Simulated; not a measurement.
# LiSi3N2: from a guess to a relaxed structure, part 3 of 3

Aim: relax a trial structure of LiSi3N2 and see where it ends.

DFT PBE, scalar-relativistic, plane waves, PAW.

### 6 Full relaxation

The end of the coarse run is made exact in the group found at a tolerance of 0.06 Å and reduced to its primitive cell.

Contents of input.yaml:

```yaml
crystal:
  lattice:
    - [4.6756878749, 0.0, 0.0]
    - [-2.3378439375, 4.0492644798, 0.0]
    - [0.0, 0.0, 4.8195292945]
  atoms:
    - { symbol: Li, position: [0.0, 0.0, 0.0] }
    - { symbol: Si, position: [0.5, 0.0, 0.5] }
    - { symbol: Si, position: [0.0, 0.5, 0.5] }
    - { symbol: Si, position: [0.5, 0.5, 0.5] }
    - { symbol: "N", position: [0.3333333333, 0.6666666667, 0.7736280887] }
    - { symbol: "N", position: [0.6666666667, 0.3333333333, 0.2263719113] }
basis:
  ecutwfc: 420
kpoints:
  mp_grid: { grid: [12, 12, 8] }
hamiltonian:
  xc: pbe
scf:
  occupations: { method: gaussian, width: 0.1 }
output:
  forces: true
  stress: true
  eigenvalues: true
relax:
  adjacent_minimum: "off"
  f_tol: 0.01
  max_steps: 80
  cell: { stress_tol: 0.05 }
```

Launch:

```
$ dft run input.yaml --threads 1 --pin off --max-ram 2560MiB --backend cpu --events-out ev --progress --plain --runs-dir out
```

Output:

```text
Warning: RAYON_NUM_THREADS=1 ignored (pool sized by the plan → 1); use --threads N
Engine: dft, x86_64-unknown-linux-gnu
Pseudopotentials: kind: paw
Pseudopotential: Li, paw, valence charge 3, recommended cutoff 420 eV (normal), Li.paw
Pseudopotential: Si, paw, valence charge 4, recommended cutoff 420 eV (normal), Si.paw
Pseudopotential: N, paw, valence charge 5, recommended cutoff 420 eV (normal), N.paw
Functional definition: PBE
  parameter kappa = 0.804
  parameter beta = 0.06672455060314922
  exchange = pbe_x(kappa = kappa, mu = beta*pi^2/3)
  correlation = pbe_c(beta = beta)
Crystal: 6 atoms, lattice volume = 91.249 Å³
Basis set: ecut = 420 eV, 1775 PW (Γ), exchange–correlation on 64×64×72 points (8 copies of the dense FFT grid, shifted against one another)
Bands: 19, of which v1, the nominal top of the filled ones, is band 13 counted from 1 (12 counted from 0)
Symmetry: 12 space group operations
Space group: P-3m1 (ITA 164), of the structure as read, at distance tolerance 4.5e-5 Å
k-points: 131 of 1152
Non-local potential: Li, projectors of the file, l = 0: 3, l = 1: 2, l = 2: 1
Non-local potential: Si, projectors of the file, l = 0: 2, l = 1: 2, l = 2: 2
Non-local potential: N, projectors of the file, l = 0: 2, l = 1: 2, l = 2: 1
PAW form: soft (Blöchl's): semilocal exchange-correlation on the pseudo side does not see the compensation charge
PAW one-centre angular grid: Li, 110 points (default); XC on 64 Gauss nodes
PAW one-centre angular grid: Si, 110 points (default); XC on 64 Gauss nodes
PAW one-centre angular grid: N, 110 points (default); XC on 64 Gauss nodes
Initial density: superposition of atomic densities (neutral atoms: chi_scale 0, normalization atom), corrected by the library's trained network
Initial wavefunctions: pseudopotential atomic-orbital guess
Functional: x = pbe(κ = 0.804, μ = 0.2195149727645171), c = pbe(β = 0.06672455060314922)
SCF iter   1: F=—  HF=-2876.367150 eV  |F-HF|=—  |Δ(HF+E_count)|=         —  Δρ=1.00e-2  dr2=5.22e-2  ethr=1.77e-3  ⟨swp⟩=6.9  Hψ=15981  notcnv=0
preconditioner: auto → Kerker (q_TF=auto, 2.199 Å⁻¹)  [metal: Δε(μ)=0.019 eV  Ē_g=10.155 eV  σ=0.100 eV  W_gap=0.11  n_scr=20 (ndim 8)  ℏωp=18.6 eV  f_vac=0.000  D(μ)=1.80/eV (n_scr^D=8)]
SCF iter   2: F=—  HF=-2876.360362 eV  |F-HF|=—  |Δ(HF+E_count)|=   6.79e-3  Δρ=5.20e-3  dr2=1.76e-2  ethr=2.09e-4  ⟨swp⟩=1.0  Hψ=3537  notcnv=0
SCF iter   3: F=—  HF=-2876.357063 eV  |F-HF|=—  |Δ(HF+E_count)|=   3.30e-3  Δρ=7.50e-4  dr2=1.56e-3  ethr=7.04e-5  ⟨swp⟩=2.0  Hψ=3622  notcnv=0
SCF iter   4: F=—  HF=-2876.356930 eV  |F-HF|=—  |Δ(HF+E_count)|=   1.33e-4  Δρ=3.00e-4  dr2=1.55e-4  ethr=6.25e-6  ⟨swp⟩=2.6  Hψ=3645  notcnv=0
SCF iter   5: F=—  HF=-2876.356943 eV  |F-HF|=—  |Δ(HF+E_count)|=   1.29e-5  Δρ=7.83e-5  dr2=1.39e-5  ethr=6.20e-7  ⟨swp⟩=2.9  Hψ=3735  notcnv=0
SCF iter   6: F=—  HF=-2876.356987 eV  |F-HF|=—  |Δ(HF+E_count)|=   4.40e-5  Δρ=2.76e-5  dr2=1.38e-6  ethr=5.56e-8  ⟨swp⟩=2.6  Hψ=3465  notcnv=0
SCF iter   7: F=—  HF=-2876.356987 eV  |F-HF|=—  |Δ(HF+E_count)|=   4.63e-7  Δρ=8.57e-6  dr2=1.28e-7  ethr=5.53e-9  ⟨swp⟩=2.9  Hψ=3734  notcnv=0
SCF iter   8: F=-2876.356988 eV  HF=-2876.356988 eV  |F-HF|=7.12e-10  |Δ(HF+E_count)|=   6.38e-8  Δρ=1.57e-6  dr2=3.91e-9  ethr=4.00e-10  ⟨swp⟩=9.1  Hψ=11321  notcnv=0
SCF 1 converged in 8 iterations: F = -2876.356988 eV  dr2 = 3.91e-9
relax step   1: F+E_penalty+E_count = -2876.35698754 eV  Δ(F+E_penalty+E_count) = +0.000e0 eV  max|allowed force component| = 1.488e-2 eV/Å  Δτ_max = 0.0000 Å  P = -0.106 GPa  Ω = 91.249 Å³  (8 SCF iters, dr2 threshold 1.00e-7 eV, accepted)
Crystal: 6 atoms, lattice volume = 91.258 Å³
Initial density: handed on by an earlier stage of this run
Initial wavefunctions: those handed on with the density
iter 1 solved again at ethr=4.24e-8 eV; its pass at ethr=3.10e-3 eV (dr2=1.06e-5 eV) is discarded
SCF iter   1: F=—  HF=-2876.356975 eV  |F-HF|=—  |Δ(HF+E_count)|=         —  Δρ=1.19e-4  dr2=9.85e-6  ethr=4.24e-8  ⟨swp⟩=2.0  Hψ=14971  notcnv=0
preconditioner: auto → Kerker (q_TF=auto, 2.199 Å⁻¹)  [metal: Δε(μ)=0.022 eV  Ē_g=10.170 eV  σ=0.100 eV  W_gap=0.12  n_scr=20 (ndim 8)  ℏωp=18.6 eV  f_vac=0.000  D(μ)=1.83/eV (n_scr^D=8)]
SCF iter   2: F=—  HF=-2876.357013 eV  |F-HF|=—  |Δ(HF+E_count)|=   3.85e-5  Δρ=5.85e-5  dr2=2.94e-6  ethr=3.94e-8  ⟨swp⟩=1.5  Hψ=2905  notcnv=0
SCF iter   3: F=—  HF=-2876.357013 eV  |F-HF|=—  |Δ(HF+E_count)|=   6.64e-7  Δρ=9.72e-6  dr2=2.59e-7  ethr=1.18e-8  ⟨swp⟩=2.3  Hψ=3721  notcnv=0
iter 4 did not close the SCF: its close was put off for the readings that it lacked (scf_convergence_deferred on its scf_iter line)
SCF iter   4: F=-2876.357013 eV  HF=-2876.357013 eV  |F-HF|=6.89e-9  |Δ(HF+E_count)|=   4.95e-8  Δρ=3.78e-6  dr2=2.84e-8  ethr=1.04e-9  ⟨swp⟩=2.6  Hψ=3799  notcnv=0
iter 5 did not close the SCF: its close was put off for the readings that it lacked (scf_convergence_deferred on its scf_iter line)
SCF iter   5: F=-2876.357013 eV  HF=-2876.357013 eV  |F-HF|=1.23e-10  |Δ(HF+E_count)|=   2.46e-9  Δρ=1.03e-6  dr2=2.14e-9  ethr=1.14e-10  ⟨swp⟩=2.2  Hψ=3761  notcnv=0
SCF iter   6: F=-2876.357013 eV  HF=-2876.357013 eV  |F-HF|=5.50e-11  |Δ(HF+E_count)|=  6.73e-11  Δρ=3.52e-7  dr2=2.14e-10  ethr=8.55e-12  ⟨swp⟩=1.4  Hψ=6930  notcnv=0
SCF 2 converged in 6 iterations: F = -2876.357013 eV  dr2 = 2.14e-10
relax step   2: F+E_penalty+E_count = -2876.35701263 eV  Δ(F+E_penalty+E_count) = -2.509e-5 eV  max|allowed force component| = 9.075e-3 eV/Å  Δτ_max = 0.0008 Å  P = -0.060 GPa  Ω = 91.258 Å³  energy of the carried Pulay correction = -1.232e-5 eV  (6 SCF iters, dr2 threshold 4.73e-8 eV, accepted)
iter 1 solved again at ethr=5.22e-8 eV; its pass at ethr=3.10e-3 eV (dr2=1.30e-5 eV) is discarded
SCF iter   1: F=—  HF=-2876.357003 eV  |F-HF|=—  |Δ(HF+E_count)|=         —  Δρ=1.18e-4  dr2=1.23e-5  ethr=5.22e-8  ⟨swp⟩=3.0  Hψ=14599  notcnv=0
preconditioner: auto → Kerker (q_TF=auto, 2.199 Å⁻¹)  [metal: Δε(μ)=0.021 eV  Ē_g=10.174 eV  σ=0.100 eV  W_gap=0.12  n_scr=20 (ndim 8)  ℏωp=18.6 eV  f_vac=0.000  D(μ)=1.82/eV (n_scr^D=8)]
SCF iter   2: F=—  HF=-2876.357040 eV  |F-HF|=—  |Δ(HF+E_count)|=   3.73e-5  Δρ=5.60e-5  dr2=3.41e-6  ethr=4.91e-8  ⟨swp⟩=1.6  Hψ=2999  notcnv=0
SCF iter   3: F=—  HF=-2876.357039 eV  |F-HF|=—  |Δ(HF+E_count)|=   8.63e-7  Δρ=1.03e-5  dr2=3.08e-7  ethr=1.36e-8  ⟨swp⟩=2.3  Hψ=3654  notcnv=0
SCF iter   4: F=—  HF=-2876.357039 eV  |F-HF|=—  |Δ(HF+E_count)|=   6.76e-8  Δρ=3.90e-6  dr2=3.37e-8  ethr=1.23e-9  ⟨swp⟩=2.5  Hψ=3775  notcnv=0
iter 5 did not close the SCF: its close was put off for the readings that it lacked (scf_convergence_deferred on its scf_iter line)
SCF iter   5: F=-2876.357039 eV  HF=-2876.357039 eV  |F-HF|=5.91e-12  |Δ(HF+E_count)|=   3.84e-9  Δρ=1.07e-6  dr2=2.05e-9  ethr=1.35e-10  ⟨swp⟩=2.3  Hψ=3777  notcnv=0
SCF iter   6: F=-2876.357039 eV  HF=-2876.357039 eV  |F-HF|=5.46e-11  |Δ(HF+E_count)|=  1.86e-10  Δρ=3.19e-7  dr2=1.57e-10  ethr=8.20e-12  ⟨swp⟩=1.6  Hψ=7324  notcnv=0
SCF 3 converged in 6 iterations: F = -2876.357039 eV  dr2 = 1.57e-10
relax step   3: F+E_penalty+E_count = -2876.35703907 eV  Δ(F+E_penalty+E_count) = -2.643e-5 eV  max|allowed force component| = 1.317e-3 eV/Å  Δτ_max = 0.0007 Å  P = -0.002 GPa  Ω = 91.249 Å³  energy of the carried Pulay correction = -1.441e-7 eV  (6 SCF iters, dr2 threshold 1.39e-8 eV, accepted)
Initial wavefunctions: pseudopotential atomic-orbital guess (no wavefunctions were taken with the density)
iter 1 solved again at ethr=5.64e-7 eV; its pass at ethr=3.10e-3 eV (dr2=1.41e-4 eV) is discarded
SCF iter   1: F=—  HF=-2876.356992 eV  |F-HF|=—  |Δ(HF+E_count)|=         —  Δρ=8.65e-6  dr2=6.84e-9  ethr=5.64e-7  ⟨swp⟩=2.4  Hψ=21549  notcnv=0
eigensolver tolerance schedule: the retry pair's looser diagonalisation over-reported the residual by 20632.27 of it (diagonalisation noise at an unbounded share of the residual, at the tolerance the schedule requests for it); recorded, not acted on — ethr = c·dr2/N_el stays at c = 1.0e-1
preconditioner: auto → Kerker (q_TF=auto, 2.199 Å⁻¹)  [metal: Δε(μ)=0.022 eV  Ē_g=10.173 eV  σ=0.100 eV  W_gap=0.12  n_scr=20 (ndim 8)  ℏωp=18.6 eV  f_vac=0.000  D(μ)=1.82/eV (n_scr^D=8)]
SCF iter   2: F=—  HF=-2876.357033 eV  |F-HF|=—  |Δ(HF+E_count)|=   4.10e-5  Δρ=4.37e-6  dr2=1.65e-9  ethr=2.74e-11  ⟨swp⟩=3.7  Hψ=5794  notcnv=0
SCF iter   3: F=—  HF=-2876.357033 eV  |F-HF|=—  |Δ(HF+E_count)|=   1.94e-7  Δρ=2.43e-6  dr2=5.71e-10  ethr=6.60e-12  ⟨swp⟩=2.0  Hψ=3479  notcnv=0
iter 4 did not close the SCF: its close was put off for the readings that it lacked (scf_convergence_deferred on its scf_iter line)
SCF iter   4: F=-2876.357033 eV  HF=-2876.357033 eV  |F-HF|=5.00e-12  |Δ(HF+E_count)|=   8.37e-8  Δρ=1.08e-7  dr2=1.86e-11  ethr=2.28e-12  ⟨swp⟩=2.0  Hψ=3746  notcnv=0
iter 5 did not close the SCF: its close was put off for the readings that it lacked (scf_convergence_deferred on its scf_iter line)
SCF iter   5: F=-2876.357033 eV  HF=-2876.357033 eV  |F-HF|=1.82e-12  |Δ(HF+E_count)|=  6.37e-12  Δρ=4.35e-8  dr2=4.04e-12  ethr=1.00e-12  ⟨swp⟩=1.0  Hψ=2489  notcnv=0
iter 6 did not close the SCF: its close was put off for the readings that it lacked (scf_convergence_deferred on its scf_iter line)
SCF iter   6: F=-2876.357033 eV  HF=-2876.357033 eV  |F-HF|=0.00e0  |Δ(HF+E_count)|=  2.27e-12  Δρ=1.07e-8  dr2=1.25e-13  ethr=1.00e-12  ⟨swp⟩=1.0  Hψ=2489  notcnv=0
iter 7 did not close the SCF: its close was put off for the readings that it lacked (scf_convergence_deferred on its scf_iter line)
SCF iter   7: F=-2876.357033 eV  HF=-2876.357033 eV  |F-HF|=4.55e-13  |Δ(HF+E_count)|=  9.09e-13  Δρ=4.86e-9  dr2=2.13e-14  ethr=1.00e-12  ⟨swp⟩=1.0  Hψ=2489  notcnv=0
SCF iter   8: F=-2876.357033 eV  HF=-2876.357033 eV  |F-HF|=4.55e-13  |Δ(HF+E_count)|=  9.09e-13  Δρ=1.08e-9  dr2=8.75e-16  ethr=1.00e-12  ⟨swp⟩=1.0  Hψ=5502  notcnv=0
SCF 4 converged in 8 iterations: F = -2876.357033 eV  dr2 = 8.75e-16
relax step   4: F+E_penalty+E_count = -2876.35703319 eV  Δ(F+E_penalty+E_count) = +5.874e-6 eV  max|allowed force component| = 1.325e-3 eV/Å  Δτ_max = 0.0000 Å  P = -0.002 GPa  Ω = 91.249 Å³  stress off target by 1.10e-2 GPa  SCF on the basis re-selected at this cell (its energy is not comparable with the rows above)  (8 SCF iters)
basis re-selected at this cell: Δ(F+E_penalty+E_count) = +5.874e-6 eV, ΔP = +0.000 GPa vs the last step (what re-selecting the basis moved, of the pressure what is left beyond the Pulay correction that the steps carried, after the strain that the cell walked since its last selection, with what the two solves' SCF thresholds leave and, on support functions, any second-order correction that the steps lacked; it is no measure of the basis error at this ecutwfc). This SCF's stress stands 1.10e-2 GPa from its target on what of the cell is left free (relax.cell.stress_tol is 5.00e-2 GPa) and its largest allowed force component is 1.33e-3 eV/Å (relax.f_tol is 1.00e-2 eV/Å): within both
SCF converged after 8 iterations
Free energy (F): -2876.357033 eV
Harris-Foulkes:  -2876.357033 eV  (|F-HF|=4.55e-13)
Internal energy: -2876.347922 eV  (E = F + TS)
E sigma→0 (E₀):  -2876.352478 eV
Entropy (-TS):   -0.009111 eV (-1.518 meV/atom)
Fermi energy:    5.596032 eV
--- Per-component energies (eV) ---
  E_band       = -105.310530
  E_kinetic    = 409.230293
  E_local      = -825.844496  (includes V_loc(G=0)·N_el)
  E_nonlocal   = 132.939508
  E_hartree    = 271.861949
  E_xc         = -297.374227
  E_vxc        = -308.171766  (∫ρ·V_xc dr)
  E_paw        = -1812.705760  (= ΣΔE_a)
  E_vpaw       = -57.188184  (= ΣTr[D̂ρ^β])
  E_aug_tail   = 0.000217  (compensation charges beyond the density's cutoff)
  E_ewald      = -754.455407
  E_smearing   = -0.009111  (= −TS)
  E_closure    = 0.000000  (closes the sum)
  Σ components = -2876.357033   (vs F -2876.357033, Δ=0.00e0)
--- Forces (eV/Å), atoms counted from 1 ---
  atom   1  Li    -0.00000000    -0.00000000     0.00000000
  atom   2  Si     0.00000000     0.00000000    -0.00000000
  atom   3  Si     0.00000000     0.00000000     0.00000000
  atom   4  Si     0.00000000     0.00000000    -0.00000000
  atom   5  N      0.00000000    -0.00000000    -0.00132503
  atom   6  N     -0.00000000     0.00000000     0.00132503
  max |Σ_I F_I| component: 2.23e-30 eV/Å
--- Stress (GPa, compression-positive) ---
       -0.008636       0.000000       0.000000
        0.000000      -0.008636      -0.000000
        0.000000       0.000000       0.011008
  P = ⅓ Tr σ = -0.0021 GPa (-0.021 kbar)
--- Band table (eV; the first three rows and the last of 131) ---
  k-point 0: bands = ["-41.9322", "-11.5807", "-10.0443", "-2.3522", "-0.8334", "-0.8334", "-0.3533", "0.5078", "0.5078", "2.3267", "3.6158", "4.5300", "4.5300", "7.2923", "7.2923", "8.1306", "10.8942", "11.6311", "12.3151"]
  k-point 1: bands = ["-41.9322", "-11.5638", "-10.0616", "-2.3760", "-0.8092", "-0.8092", "-0.5249", "0.5037", "0.5037", "2.5840", "3.7440", "4.4756", "4.4756", "7.2090", "7.2090", "8.1558", "10.4129", "12.0325", "12.1856"]
  k-point 2: bands = ["-41.9322", "-11.5210", "-10.1052", "-2.4227", "-0.8728", "-0.7475", "-0.7475", "0.4901", "0.4901", "3.1556", "4.0632", "4.3524", "4.3524", "7.0080", "7.0080", "8.2327", "9.7429", "12.1475", "12.1475"]
  k-point 130: bands = ["-41.9322", "-10.7267", "-10.7267", "-2.8861", "-2.8861", "-2.4801", "0.7269", "1.2028", "1.2028", "4.7503", "5.0869", "5.0869", "5.4244", "5.4244", "8.3292", "9.6209", "11.1442", "11.1442", "11.4423"]
--- Relaxed structure (3 steps of the walk, 3 accepted, 1 SCFs on fresh bases) ---
  F+E_penalty+E_count = -2876.35703319 eV   max|allowed force component| = 1.325e-3 eV/Å   (the final SCF, on the basis selected at the relaxed cell)
  cell:  # Å, volume = 91.2487 Å³
    - [4.673167072594784, 2.8851749838269538e-11, 9.991752919856745e-31]
    - [-2.336583536322378, 4.047081400981614, 1.4047391039747104e-19]
    - [-7.559756034010602e-33, 1.6719533378242507e-19, 4.824736048125931]
  atoms:
    - { symbol: Li, position: [-1.0787947358631993e-34, -4.3846646133083054e-35, 0.0] }
    - { symbol: Si, position: [0.5, 1.7697163522431842e-28, 0.5] }
    - { symbol: Si, position: [-5.552147937376461e-17, 0.49999999999999994, 0.5] }
    - { symbol: Si, position: [0.49999999999999994, 0.5000000000000001, 0.5] }
    - { symbol: N, position: [0.33333333333333326, 0.6666666666666667, 0.7733133539538454] }
    - { symbol: N, position: [0.6666666666666667, 0.33333333333333326, 0.22668664604615454] }
```

Run time: 2.1 min. Hardware: 1 thread of AMD EPYC (Zen 3), shared host; peak memory 0.52 GiB.

Relaxation path:

```
step  E - E(step 1) (eV/cell)  largest force component (eV/Å)  pressure (GPa)  volume (Å³)
   1                   0.0000                          0.0149           -0.11        91.25
   2                   0.0000                          0.0091           -0.06        91.26
   3                  -0.0001                          0.0013            0.00        91.25
   4                   0.0000                          0.0013            0.00        91.25
```

Step 1 is the start. Step 4 repeats the geometry before it on a plane-wave basis chosen anew for that cell, so its energy need not be comparable with the rows above.

|  | before | after | change |
| --- | --- | --- | --- |
| a (Å) | 4.676 | 4.673 | -0.1 % |
| b (Å) | 4.676 | 4.673 | -0.1 % |
| c (Å) | 4.820 | 4.825 | +0.1 % |
| volume (Å³/atom) | 15.21 | 15.21 | 0.0 % |
| shortest distance (Å) | 1.887 | 1.886 | 0.0 % |
| space group (0.01 Å) | P-3m1 | P-3m1 | same |

Forces and stress were held to the start's 12 operations: a distortion of lower symmetry was not tested.

### 7 Changed: xc pbesol, ecutwfc left out

Contents of input.yaml:

```yaml
crystal:
  lattice:
    - [4.6731670726, 0.0, 0.0]
    - [-2.3365835363, 4.047081401, 0.0]
    - [0.0, 0.0, 4.8247360481]
  atoms:
    - { symbol: Li, position: [0.0, 0.0, 0.0] }
    - { symbol: Si, position: [0.5, 0.0, 0.5] }
    - { symbol: Si, position: [0.0, 0.5, 0.5] }
    - { symbol: Si, position: [0.5, 0.5, 0.5] }
    - { symbol: "N", position: [0.3333333333, 0.6666666667, 0.773313354] }
    - { symbol: "N", position: [0.6666666667, 0.3333333333, 0.226686646] }
kpoints:
  mp_grid: { grid: [12, 12, 8] }
hamiltonian:
  xc: pbesol
scf:
  occupations: { method: gaussian, width: 0.1 }
output:
  forces: true
  eigenvalues: true
  stress: true
```

Launch:

```
$ dft run input.yaml --threads 1 --pin off --max-ram 2560MiB --backend cpu --events-out ev --progress --plain --runs-dir out
```

Output (excerpt; [...] marks lines left out):

```text
Warning: RAYON_NUM_THREADS=1 ignored (pool sized by the plan → 1); use --threads N
[...]
[... 4 set-up lines as earlier in the session ...]
Functional definition: PBEsol
[...]
Crystal: 6 atoms, lattice volume = 91.249 Å³
[...]
  atom   6  N      0.00000000     0.00000000     0.22144498
[...]
--- Stress (GPa, compression-positive) ---
       -1.791591       0.000000       0.000000
       -0.000000      -1.791591       0.000000
        0.000000       0.000000      -2.288112
  P = ⅓ Tr σ = -1.9571 GPa (-19.571 kbar)
--- Band table (eV; the first three rows and the last of 131) ---
  k-point 0: bands = ["-41.2740", "-11.6434", "-10.0905", "-2.3839", "-0.9339", "-0.9339", "-0.4267", "0.4072", "0.4072", "2.1971", "3.5378", "4.4549", "4.4549", "7.2165", "7.2165", "8.0141", "10.7808", "11.5128", "12.1864"]
[...]
```

It took 27 s on 1 thread of AMD EPYC (Zen 3), shared host; peak memory 0.49 GiB.

| run | ending | energy change | pressure (GPa) | gap (eV) | force (eV/Å) | cycles | time |
| --- | --- | --- | --- | --- | --- | --- | --- |
| step 6 | converged | - | 0.0 | 0.00 | 0.00 | - | 2.1 min |
| variant | converged | not comparable | -2.0 | 0.00 | 0.22 | 8 | 27 s |

Total energies don't compare across a change of functional; the pressure goes from 0.0 to -2.0 GPa and the largest force goes from 0.00 to 0.22 eV/Å. At this fixed cell a lower pressure means that this functional prefers a smaller volume than the reference.

### 8 Summary of results

What follows sums up all 3 parts. Changes of volume or cell count from the first structure of part 1.

| quantity | value |
| --- | --- |
| symmetry at the end (tolerance 0.05 Å) | space group P-3m1 (No. 164) |
| conventional cell | a = 4.673 Å, b = 4.673 Å, c = 4.825 Å, α = 90.00°, β = 90.00°, γ = 120.00° |
| volume | 15.21 Å³/atom |
| energy over the elements (uncorrected; H, N, O, F and Cl as molecules) | +0.63 eV/atom |
| gap on the mesh | none (metal) |

**Reading.** The space group P-3m1 (No. 164) is kept, and the volume per atom shrinks by 1.4 % from the first guess. With a positive formation energy it can't be a ground state. No finished test with a distortion of lower symmetry is shown, so the end may be a saddle point. A spin-polarised run here lost its starting moments, which speaks against magnetism, though one start doesn't rule it out. Other magnetic orders were not searched.
